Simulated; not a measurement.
**Ta2PN: optical response**

The task, for Ta2PN: relax the cell, relax to small forces and stress, get the dielectric function and estimate band transport.

Method: DFT PBEsol, scalar-relativistic, plane waves, PAW.

### 1 Starting point

The structure is trigonal, space group P3m1 (No. 156). The conventional cell has a = 3.220 Å, b = 3.220 Å, c = 5.215 Å, α = 90.00°, β = 90.00°, γ = 120.00°. Ta (site symmetry 3m) is surrounded by 3 N at 1.95 Å and 1 P at 2.01 Å. Ta (site symmetry 3m) has 3 P at 1.95 Å and 1 N at 2.01 Å as nearest neighbours. P (site symmetry 3m) has 4 Ta at 1.95 to 2.01 Å as nearest neighbours. N (site symmetry 3m) has 4 Ta at 1.95 to 2.01 Å as nearest neighbours.

Structure file:

```xyz
4
Lattice="3.2196 0.0000 0.0000 -1.6098 2.7882 0.0000 0.0000 0.0000 5.2147" Properties=species:S:1:pos:R:3 pbc="T T T"
Ta    0.0000    1.8588    0.0000
Ta    1.6098    0.9294    2.6073
P     0.0000    1.8588    2.0076
N     1.6098    0.9294    4.6150
```

The cell was made up by rule, so the compound may not exist in this form.

### 2 Quick check of gap, pressure and forces

Contents of input.yaml:

```yaml
crystal:
  lattice:
    - [3.2195764407, 0.0, 0.0]
    - [-1.6097882204, 2.7882349871, 0.0]
    - [0.0, 0.0, 5.2146563707]
  atoms:
    - { symbol: Ta, position: [0.3333333333, 0.6666666667, 0.0] }
    - { symbol: Ta, position: [0.6666666667, 0.3333333333, 0.5] }
    - { symbol: P, position: [0.3333333333, 0.6666666667, 0.385] }
    - { symbol: "N", position: [0.6666666667, 0.3333333333, 0.885] }
basis:
  ecutwfc: 420
kpoints:
  mp_grid: { grid: [6, 6, 4] }
hamiltonian:
  xc: pbesol
scf:
  occupations: { method: gaussian, width: 0.1 }
output:
  forces: true
  stress: true
  eigenvalues: true
```

What it wrote (excerpt; [...] marks lines left out):

```text
[...]
SCF converged after 8 iterations
Free energy (F): -20724.251770 eV
[...]
E sigma→0 (E₀):  -20724.248993 eV
Entropy (-TS):   -0.005554 eV (-1.389 meV/atom)
Fermi energy:    20.254874 eV
[...]
--- Forces (eV/Å), atoms counted from 1 ---
  atom   1  Ta     0.00000000     0.00000000    -5.89870187
  atom   2  Ta    -0.00000000    -0.00000000     9.13110628
  atom   3  P      0.00000000    -0.00000000    -2.32238880
  atom   4  N      0.00000000    -0.00000000    -0.91024912
[...]
--- Stress (GPa, compression-positive) ---
      138.913971       0.000000      -0.000000
       -0.000000     138.913971       0.000000
       -0.000000       0.000000     110.395190
  P = ⅓ Tr σ = 129.4077 GPa (1294.077 kbar)
--- Band table (eV; the first three rows and the last of 24) ---
  k-point 0: bands = ["-47.9058", "-46.8916", "-15.1652", "-14.4934", "-14.4934", "-14.0480", "-14.0480", "-13.7919", "2.8956", "6.7031", "13.1507", "13.1507", "13.4176", "14.1859", "14.6447", "14.6447", "19.0049", "19.0049", "21.7769", "22.1123", "22.1123", "22.1242"]
[...]
```

It took 2.8 s on 1 thread of an Arm CPU, shared host; peak memory 0.32 GiB.

The probe gives pressure 129.4 GPa, largest force 9.13 eV/Å, gap on this mesh none (metal). With stress or forces this large, a rough relaxation on a coarse mesh goes ahead of the careful one.

### 3 A loose first relaxation

input.yaml: that of step 2 with these lines changed.

```diff
@@ -13,3 +13,3 @@
 kpoints:
-  mp_grid: { grid: [6, 6, 4] }
+  mp_grid: { grid: [9, 9, 4] }
 hamiltonian:
@@ -22 +22,6 @@
   eigenvalues: true
+relax:
+  adjacent_minimum: "off"
+  f_tol: 0.05
+  max_steps: 80
+  cell: { stress_tol: 0.5 }
```

What it wrote:

```text
Warning: RAYON_NUM_THREADS=1 ignored (pool sized by the plan → 1); use --threads N
Engine: dft, aarch64-unknown-linux-gnu
Pseudopotentials: kind: paw
Pseudopotential: Ta, paw, valence charge 13, recommended cutoff 420 eV (normal), Ta.paw
Pseudopotential: P, paw, valence charge 5, recommended cutoff 420 eV (normal), P.paw
Pseudopotential: N, paw, valence charge 5, recommended cutoff 420 eV (normal), N.paw
Functional definition: PBEsol
  exchange = pbesol_x
  correlation = pbesol_c
Crystal: 4 atoms, lattice volume = 46.812 Å³
Basis set: ecut = 420 eV, 941 PW (Γ), exchange–correlation on 48×48×72 points (8 copies of the dense FFT grid, shifted against one another)
Bands: 22, of which v1, the nominal top of the filled ones, is band 18 counted from 1 (17 counted from 0)
Symmetry: 6 space group operations
Space group: P3m1 (ITA 156), of the structure as read, at distance tolerance 3.6e-5 Å
k-points: 43 of 324 (time reversal used)
Non-local potential: Ta, projectors of the file, l = 0: 3, l = 1: 2, l = 2: 2, l = 3: 1
Non-local potential: P, projectors of the file, l = 0: 2, l = 1: 2, l = 2: 2
Non-local potential: N, projectors of the file, l = 0: 2, l = 1: 2, l = 2: 1
PAW form: soft (Blöchl's): semilocal exchange-correlation on the pseudo side does not see the compensation charge
PAW frozen core: Ta, regenerated for the run's functional, and the local potential with it (the file was generated under x = pbe(κ = 0.804, μ = 0.2195149727645171), c = pbe(β = 0.06672455060314922))
PAW frozen core: P, regenerated for the run's functional, and the local potential with it (the file was generated under x = pbe(κ = 0.804, μ = 0.2195149727645171), c = pbe(β = 0.06672455060314922))
PAW frozen core: N, regenerated for the run's functional, and the local potential with it (the file was generated under x = pbe(κ = 0.804, μ = 0.2195149727645171), c = pbe(β = 0.06672455060314922))
PAW one-centre angular grid: Ta, 590 points (default); XC on 64 Gauss nodes
PAW one-centre angular grid: P, 110 points (default); XC on 64 Gauss nodes
PAW one-centre angular grid: N, 110 points (default); XC on 64 Gauss nodes
Initial density: superposition of atomic densities (neutral atoms: chi_scale 0, normalization atom), corrected by the library's trained network
Initial wavefunctions: pseudopotential atomic-orbital guess
Functional: x = pbesol(κ = 0.804, μ = 0.12345679012345678), c = pbesol(β = 0.046)
SCF iter   1: F=—  HF=-20724.328407 eV  |F-HF|=—  |Δ(HF+E_count)|=         —  Δρ=2.31e-2  dr2=6.24e-1  ethr=1.77e-3  ⟨swp⟩=5.8  Hψ=5019  notcnv=0
preconditioner: auto → Kerker (q_TF=auto, 2.611 Å⁻¹)  [metal: Δε(μ)=0.031 eV  Ē_g=8.608 eV  σ=0.100 eV  W_gap=0.18  n_scr=22 (ndim 8)  ℏωp=24.3 eV  f_vac=0.000  D(μ)=1.27/eV (n_scr^D=2)]
SCF iter   2: F=—  HF=-20724.245885 eV  |F-HF|=—  |Δ(HF+E_count)|=   8.25e-2  Δρ=8.07e-3  dr2=5.43e-2  ethr=1.73e-3  ⟨swp⟩=2.0  Hψ=1388  notcnv=0
SCF iter   3: F=—  HF=-20724.237169 eV  |F-HF|=—  |Δ(HF+E_count)|=   8.72e-3  Δρ=3.89e-3  dr2=1.08e-2  ethr=1.51e-4  ⟨swp⟩=1.2  Hψ=955  notcnv=0
SCF iter   4: F=—  HF=-20724.234374 eV  |F-HF|=—  |Δ(HF+E_count)|=   2.80e-3  Δρ=7.91e-4  dr2=6.04e-4  ethr=3.00e-5  ⟨swp⟩=2.0  Hψ=1251  notcnv=0
SCF iter   5: F=—  HF=-20724.234235 eV  |F-HF|=—  |Δ(HF+E_count)|=   1.39e-4  Δρ=2.29e-4  dr2=3.59e-5  ethr=1.68e-6  ⟨swp⟩=2.0  Hψ=1294  notcnv=0
SCF iter   6: F=—  HF=-20724.234211 eV  |F-HF|=—  |Δ(HF+E_count)|=   2.41e-5  Δρ=5.40e-5  dr2=1.41e-6  ethr=9.98e-8  ⟨swp⟩=2.0  Hψ=1330  notcnv=0
SCF iter   7: F=-20724.234210 eV  HF=-20724.234210 eV  |F-HF|=3.48e-8  |Δ(HF+E_count)|=   6.05e-8  Δρ=1.15e-5  dr2=9.51e-8  ethr=2.78e-10  ⟨swp⟩=4.6  Hψ=4916  notcnv=0
SCF 1 converged in 7 iterations: F = -20724.234210 eV  dr2 = 9.51e-8
relax step   1: F+E_penalty+E_count = -20724.23421046 eV  Δ(F+E_penalty+E_count) = +0.000e0 eV  max|allowed force component| = 8.826e0 eV/Å  Δτ_max = 0.0000 Å  P = +129.802 GPa  Ω = 46.812 Å³  (7 SCF iters, dr2 threshold 1.00e-7 eV, accepted)
Crystal: 4 atoms, lattice volume = 53.616 Å³
Basis set: ecut = 420 eV, 1087 PW (Γ), exchange–correlation on 48×48×72 points (8 copies of the dense FFT grid, shifted against one another)
Initial density: handed on by an earlier stage of this run
Initial wavefunctions: those handed on with the density
SCF iter   1: F=—  HF=-20730.059285 eV  |F-HF|=—  |Δ(HF+E_count)|=         —  Δρ=3.76e-2  dr2=3.08e0  ethr=3.10e-3  ⟨swp⟩=8.1  Hψ=5262  notcnv=0
preconditioner: auto → Kerker (q_TF=auto, 2.553 Å⁻¹)  [metal: Δε(μ)=0.004 eV  Ē_g=7.969 eV  σ=0.100 eV  W_gap=0.02  n_scr=22 (ndim 8)  ℏωp=22.7 eV  f_vac=0.000  D(μ)=3.58/eV (n_scr^D=36)]
SCF iter   2: F=—  HF=-20729.671064 eV  |F-HF|=—  |Δ(HF+E_count)|=   3.88e-1  Δρ=1.84e-2  dr2=6.78e-1  ethr=3.10e-3  ⟨swp⟩=2.0  Hψ=1447  notcnv=0  defer=1
SCF iter   3: F=—  HF=-20729.537515 eV  |F-HF|=—  |Δ(HF+E_count)|=   1.34e-1  Δρ=5.96e-3  dr2=7.42e-2  ethr=1.88e-3  ⟨swp⟩=2.1  Hψ=1336  notcnv=0  defer=1
SCF iter   4: F=—  HF=-20729.520492 eV  |F-HF|=—  |Δ(HF+E_count)|=   1.70e-2  Δρ=2.14e-3  dr2=5.03e-3  ethr=2.06e-4  ⟨swp⟩=2.3  Hψ=1593  notcnv=0
SCF iter   5: F=—  HF=-20729.519635 eV  |F-HF|=—  |Δ(HF+E_count)|=   8.57e-4  Δρ=1.29e-3  dr2=9.77e-4  ethr=1.40e-5  ⟨swp⟩=2.0  Hψ=1375  notcnv=0
SCF iter   6: F=—  HF=-20729.519426 eV  |F-HF|=—  |Δ(HF+E_count)|=   2.09e-4  Δρ=3.26e-4  dr2=6.04e-5  ethr=2.71e-6  ⟨swp⟩=2.0  Hψ=1324  notcnv=0
SCF iter   7: F=—  HF=-20729.519447 eV  |F-HF|=—  |Δ(HF+E_count)|=   2.09e-5  Δρ=7.68e-5  dr2=4.74e-6  ethr=1.68e-7  ⟨swp⟩=2.4  Hψ=1367  notcnv=0
SCF iter   8: F=-20729.519447 eV  HF=-20729.519447 eV  |F-HF|=4.83e-8  |Δ(HF+E_count)|=   3.04e-7  Δρ=1.52e-5  dr2=1.66e-7  ethr=1.11e-9  ⟨swp⟩=5.7  Hψ=4776  notcnv=0
SCF 2 converged in 8 iterations: F = -20729.519447 eV  dr2 = 1.66e-7
relax step   2: F+E_penalty+E_count = -20729.51944665 eV  Δ(F+E_penalty+E_count) = -5.285e0 eV  max|allowed force component| = 6.706e0 eV/Å  Δτ_max = 0.1069 Å  P = +60.401 GPa  Ω = 53.616 Å³  energy of the carried Pulay correction = -1.085e-2 eV  (8 SCF iters, dr2 threshold 4.00e-7 eV, accepted)
Crystal: 4 atoms, lattice volume = 58.864 Å³
Basis set: ecut = 420 eV, 1129 PW (Γ), exchange–correlation on 48×48×72 points (8 copies of the dense FFT grid, shifted against one another)
SCF iter   1: F=—  HF=-20732.699567 eV  |F-HF|=—  |Δ(HF+E_count)|=         —  Δρ=3.32e-2  dr2=2.39e0  ethr=3.10e-3  ⟨swp⟩=7.4  Hψ=5282  notcnv=0
preconditioner: auto → Kerker (q_TF=auto, 2.514 Å⁻¹)  [metal: Δε(μ)=0.030 eV  Ē_g=7.586 eV  σ=0.100 eV  W_gap=0.17  n_scr=22 (ndim 8)  ℏωp=21.6 eV  f_vac=0.000  D(μ)=3.30/eV (n_scr^D=34)]
SCF iter   2: F=—  HF=-20732.406682 eV  |F-HF|=—  |Δ(HF+E_count)|=   2.93e-1  Δρ=1.51e-2  dr2=4.48e-1  ethr=3.10e-3  ⟨swp⟩=2.0  Hψ=1419  notcnv=0  defer=1
SCF iter   3: F=—  HF=-20732.322685 eV  |F-HF|=—  |Δ(HF+E_count)|=   8.40e-2  Δρ=5.07e-3  dr2=6.16e-2  ethr=1.24e-3  ⟨swp⟩=2.0  Hψ=1295  notcnv=0  defer=1
SCF iter   4: F=—  HF=-20732.308997 eV  |F-HF|=—  |Δ(HF+E_count)|=   1.37e-2  Δρ=1.63e-3  dr2=3.86e-3  ethr=1.71e-4  ⟨swp⟩=2.2  Hψ=1464  notcnv=0  defer=1
SCF iter   5: F=—  HF=-20732.308364 eV  |F-HF|=—  |Δ(HF+E_count)|=   6.33e-4  Δρ=1.05e-3  dr2=7.46e-4  ethr=1.07e-5  ⟨swp⟩=2.0  Hψ=1368  notcnv=0  defer=1
SCF iter   6: F=—  HF=-20732.308200 eV  |F-HF|=—  |Δ(HF+E_count)|=   1.64e-4  Δρ=2.90e-4  dr2=6.20e-5  ethr=2.07e-6  ⟨swp⟩=2.0  Hψ=1316  notcnv=0  defer=1
SCF iter   7: F=—  HF=-20732.308095 eV  |F-HF|=—  |Δ(HF+E_count)|=   1.04e-4  Δρ=7.09e-5  dr2=4.70e-6  ethr=1.72e-7  ⟨swp⟩=2.3  Hψ=1293  notcnv=0  defer=1
SCF iter   8: F=-20732.308095 eV  HF=-20732.308095 eV  |F-HF|=1.21e-8  |Δ(HF+E_count)|=   2.38e-7  Δρ=1.41e-5  dr2=1.33e-7  ethr=1.11e-9  ⟨swp⟩=5.4  Hψ=4641  notcnv=0
SCF 3 converged in 8 iterations: F = -20732.308095 eV  dr2 = 1.33e-7
relax step   3: F+E_penalty+E_count = -20732.30809516 eV  Δ(F+E_penalty+E_count) = -2.789e0 eV  max|allowed force component| = 3.050e0 eV/Å  Δτ_max = 0.1482 Å  P = +24.888 GPa  Ω = 58.864 Å³  energy of the carried Pulay correction = -1.826e-2 eV  (8 SCF iters, dr2 threshold 4.00e-7 eV, accepted)
[... from here on, the SCF cycles and remarks between the steps are left out ...]
relax step   4: F+E_penalty+E_count = -20733.28930862 eV  Δ(F+E_penalty+E_count) = -9.812e-1 eV  max|allowed force component| = 2.537e0 eV/Å  Δτ_max = 0.1168 Å  P = +8.894 GPa  Ω = 62.207 Å³  energy of the carried Pulay correction = -2.262e-2 eV  (8 SCF iters, dr2 threshold 4.00e-7 eV, accepted)
relax step   5: F+E_penalty+E_count = -20733.56860828 eV  Δ(F+E_penalty+E_count) = -2.793e-1 eV  max|allowed force component| = 2.259e0 eV/Å  Δτ_max = 0.0468 Å  P = +1.428 GPa  Ω = 63.901 Å³  energy of the carried Pulay correction = -2.473e-2 eV  (7 SCF iters, dr2 threshold 4.00e-7 eV, accepted)
relax step   6: F+E_penalty+E_count = -20733.75195184 eV  Δ(F+E_penalty+E_count) = -1.833e-1 eV  max|allowed force component| = 2.410e-1 eV/Å  Δτ_max = 0.0412 Å  P = +2.909 GPa  Ω = 62.557 Å³  energy of the carried Pulay correction = -2.306e-2 eV  (7 SCF iters, dr2 threshold 4.00e-7 eV, accepted)
relax step   7: F+E_penalty+E_count = -20733.80024750 eV  Δ(F+E_penalty+E_count) = -4.830e-2 eV  max|allowed force component| = 1.698e-1 eV/Å  Δτ_max = 0.0574 Å  P = -0.834 GPa  Ω = 63.778 Å³  energy of the carried Pulay correction = -2.458e-2 eV  (8 SCF iters, dr2 threshold 4.00e-7 eV, accepted)
relax step   8: F+E_penalty+E_count = -20733.80274170 eV  Δ(F+E_penalty+E_count) = -2.494e-3 eV  max|allowed force component| = 4.938e-2 eV/Å  Δτ_max = 0.0072 Å  P = +0.171 GPa  Ω = 63.433 Å³  energy of the carried Pulay correction = -2.416e-2 eV  (6 SCF iters, dr2 threshold 4.00e-7 eV, accepted)
relax step   9: F+E_penalty+E_count = -20733.93752124 eV  Δ(F+E_penalty+E_count) = -1.348e-1 eV  max|allowed force component| = 5.559e-2 eV/Å  Δτ_max = 0.0000 Å  P = +2.196 GPa  Ω = 63.433 Å³  stress off target by 3.87e0 GPa  SCF on the basis re-selected at this cell (its energy is not comparable with the rows above)  (7 SCF iters)
relax step  10: F+E_penalty+E_count = -20733.94490462 eV  Δ(F+E_penalty+E_count) = -7.383e-3 eV  max|allowed force component| = 4.409e-2 eV/Å  Δτ_max = 0.0064 Å  P = -0.370 GPa  Ω = 64.235 Å³  energy of the carried Pulay correction = -9.940e-4 eV  (6 SCF iters, dr2 threshold 4.00e-7 eV, accepted)
iter 1 solved again at ethr=7.38e-8 eV; its pass at ethr=3.10e-3 eV (dr2=2.66e-5 eV) is discarded
SCF iter   1: F=—  HF=-20733.945977 eV  |F-HF|=—  |Δ(HF+E_count)|=         —  Δρ=1.63e-4  dr2=1.01e-6  ethr=7.38e-8  ⟨swp⟩=3.1  Hψ=7008  notcnv=0
preconditioner: auto → Kerker (q_TF=auto, 2.477 Å⁻¹)  [metal: Δε(μ)=0.030 eV  Ē_g=7.348 eV  σ=0.100 eV  W_gap=0.17  n_scr=22 (ndim 8)  ℏωp=20.7 eV  f_vac=0.000  D(μ)=1.72/eV (n_scr^D=10)]
SCF iter   2: F=—  HF=-20733.945999 eV  |F-HF|=—  |Δ(HF+E_count)|=   2.20e-5  Δρ=8.29e-5  dr2=2.66e-7  ethr=2.80e-9  ⟨swp⟩=2.0  Hψ=1268  notcnv=0
SCF iter   3: F=—  HF=-20733.946003 eV  |F-HF|=—  |Δ(HF+E_count)|=   4.26e-6  Δρ=1.37e-5  dr2=4.59e-8  ethr=7.39e-10  ⟨swp⟩=1.3  Hψ=1007  notcnv=0
SCF iter   4: F=—  HF=-20733.946003 eV  |F-HF|=—  |Δ(HF+E_count)|=   8.74e-8  Δρ=3.59e-6  dr2=1.09e-8  ethr=1.27e-10  ⟨swp⟩=2.0  Hψ=1174  notcnv=0
SCF iter   5: F=-20733.946003 eV  HF=-20733.946003 eV  |F-HF|=9.39e-10  |Δ(HF+E_count)|=   3.26e-9  Δρ=1.25e-6  dr2=1.78e-9  ethr=1.11e-11  ⟨swp⟩=5.6  Hψ=3582  notcnv=0
SCF 11 converged in 5 iterations: F = -20733.946003 eV  dr2 = 1.78e-9
relax step  11: F+E_penalty+E_count = -20733.94600339 eV  Δ(F+E_penalty+E_count) = -1.099e-3 eV  max|allowed force component| = 4.424e-2 eV/Å  Δτ_max = 0.0000 Å  P = -0.365 GPa  Ω = 64.235 Å³  stress off target by 3.97e-1 GPa  SCF on the basis re-selected at this cell (its energy is not comparable with the rows above)  (5 SCF iters)
basis re-selected at this cell: Δ(F+E_penalty+E_count) = -1.099e-3 eV, ΔP = +0.005 GPa vs the last step (what re-selecting the basis moved, of the pressure what is left beyond the Pulay correction that the steps carried, after the strain that the cell walked since its last selection, with what the two solves' SCF thresholds leave and, on support functions, any second-order correction that the steps lacked; it is no measure of the basis error at this ecutwfc). This SCF's stress stands 3.97e-1 GPa from its target on what of the cell is left free (relax.cell.stress_tol is 5.00e-1 GPa) and its largest allowed force component is 4.42e-2 eV/Å (relax.f_tol is 5.00e-2 eV/Å): within both
SCF converged after 5 iterations
Free energy (F): -20733.946003 eV
Harris-Foulkes:  -20733.946003 eV  (|F-HF|=9.39e-10)
Internal energy: -20733.937407 eV  (E = F + TS)
E sigma→0 (E₀):  -20733.941705 eV
Entropy (-TS):   -0.008597 eV (-2.149 meV/atom)
Fermi energy:    13.569938 eV
--- Per-component energies (eV) ---
  E_band       = -304.928904
  E_kinetic    = 934.488820
  E_local      = -2038.944364  (includes V_loc(G=0)·N_el)
  E_nonlocal   = 115.018554
  E_hartree    = 743.363657
  E_xc         = -554.228480
  E_vxc        = -543.914000  (∫ρ·V_xc dr)
  E_paw        = -17222.516549  (= ΣΔE_a)
  E_vpaw       = -258.306474  (= ΣTr[D̂ρ^β])
  E_aug_tail   = 0.000367  (compensation charges beyond the density's cutoff)
  E_ewald      = -2711.620899
  E_core_change = 0.501488  (= ΣΔE_core)
  E_smearing   = -0.008597  (= −TS)
  E_closure    = -0.000000  (closes the sum)
  Σ components = -20733.946003   (vs F -20733.946003, Δ=0.00e0)
--- Forces (eV/Å), atoms counted from 1 ---
  atom   1  Ta    -0.00000000     0.00000000    -0.01788768
  atom   2  Ta     0.00000000     0.00000000    -0.03465502
  atom   3  P      0.00000000    -0.00000000     0.04423712
  atom   4  N      0.00000000    -0.00000000     0.00827891
  max |Σ_I F_I| component: 2.67e-5 eV/Å
--- Stress (GPa, compression-positive) ---
       -0.397438       0.000000       0.000000
        0.000000      -0.397438      -0.000000
        0.000000      -0.000000      -0.299134
  P = ⅓ Tr σ = -0.3647 GPa (-3.647 kbar)
--- Band table (eV; the first three rows and the last of 43) ---
  k-point 0: bands = ["-54.7284", "-54.0992", "-21.3421", "-21.3421", "-21.2581", "-20.6203", "-20.5036", "-20.5036", "-2.8641", "2.4731", "6.9215", "6.9215", "7.7022", "9.5844", "11.7198", "12.5071", "12.5071", "13.7463", "13.7463", "16.1258", "16.1258", "16.2910"]
  k-point 1: bands = ["-54.7284", "-54.0992", "-21.3421", "-21.3421", "-21.2551", "-20.6238", "-20.5036", "-20.5036", "-2.8468", "2.4556", "6.9189", "6.9189", "7.6949", "9.0764", "12.4057", "12.4057", "12.7089", "14.0168", "14.0168", "15.9927", "15.9927", "16.2835"]
  k-point 2: bands = ["-54.7284", "-54.0992", "-21.3421", "-21.3421", "-21.2521", "-20.6273", "-20.5036", "-20.5036", "-2.8293", "2.4375", "6.9166", "6.9166", "7.7049", "8.7117", "12.3239", "12.3239", "13.8178", "14.3297", "14.3297", "15.7713", "15.7713", "16.1591"]
  k-point 42: bands = ["-54.7134", "-54.0888", "-21.6747", "-21.5460", "-21.1778", "-20.6481", "-20.6405", "-20.6183", "-1.4130", "4.3463", "7.4323", "7.7211", "8.7651", "9.9094", "9.9566", "11.5353", "12.1945", "12.6224", "13.4086", "14.6373", "15.8400", "17.1801"]
--- Relaxed structure (9 steps of the walk, 9 accepted, 2 SCFs on fresh bases) ---
  F+E_penalty+E_count = -20733.94600339 eV   max|allowed force component| = 4.424e-2 eV/Å   (the final SCF, on the basis selected at the relaxed cell)
  cell:  # Å, volume = 64.2349 Å³
    - [3.403260430548957, 3.0514461734349696e-11, -1.0434406255862699e-16]
    - [-1.7016302153009049, 2.947309988534506, 5.0108764789690795e-17]
    - [-1.690031097522027e-16, -3.858794469842121e-18, 6.403984863245226]
  atoms:
    - { symbol: Ta, position: [0.3333333333333333, 0.6666666666666665, -0.0569408700073225] }
    - { symbol: Ta, position: [0.6666666666666665, 0.3333333333333333, 0.5755150312449911] }
    - { symbol: P, position: [0.33333333333333326, 0.6666666666666665, 0.33655595998979443] }
    - { symbol: N, position: [0.6666666666666665, 0.3333333333333333, 0.9148698787725374] }
```

Run time: 54 s. Hardware: 1 thread of an Arm CPU, shared host; peak memory 0.38 GiB.

Relaxation path:

| step | energy from step 1 (eV/cell) | largest force component (eV/Å) | pressure (GPa) | volume (Å³) |
| --- | --- | --- | --- | --- |
| 1 | 0.0000 | 8.8256 | 129.80 | 46.81 |
| 2 | -5.2852 | 6.7061 | 60.40 | 53.62 |
| 3 | -8.0739 | 3.0498 | 24.89 | 58.86 |
| 4 | -9.0551 | 2.5373 | 8.89 | 62.21 |
| 5 | -9.3344 | 2.2591 | 1.43 | 63.90 |
| 6 | -9.5177 | 0.2410 | 2.91 | 62.56 |
| 7 | -9.5660 | 0.1698 | -0.83 | 63.78 |
| 8 | -9.5685 | 0.0494 | 0.17 | 63.43 |
| 9 | -9.7033 | 0.0556 | 2.20 | 63.43 |
| 10 | -9.7107 | 0.0441 | -0.37 | 64.23 |
| 11 | -9.7118 | 0.0442 | -0.36 | 64.23 |

Step 1 is the start. Steps 9, 11 each repeat the geometry before them on a plane-wave basis chosen anew, so the energy can jump there without any move.

|  | before | after | change |
| --- | --- | --- | --- |
| a (Å) | 3.220 | 3.403 | +5.7 % |
| b (Å) | 3.220 | 3.403 | +5.7 % |
| c (Å) | 5.215 | 6.404 | +22.8 % |
| volume (Å³/atom) | 11.70 | 16.06 | +37.2 % |
| shortest distance (Å) | 1.953 | 1.973 | +1.0 % |
| space group (0.01 Å) | P3m1 | P3m1 | same |

Forces and stress were held to the start's 6 operations: a distortion of lower symmetry was not tested.

(Continued in part 2 of 4.)
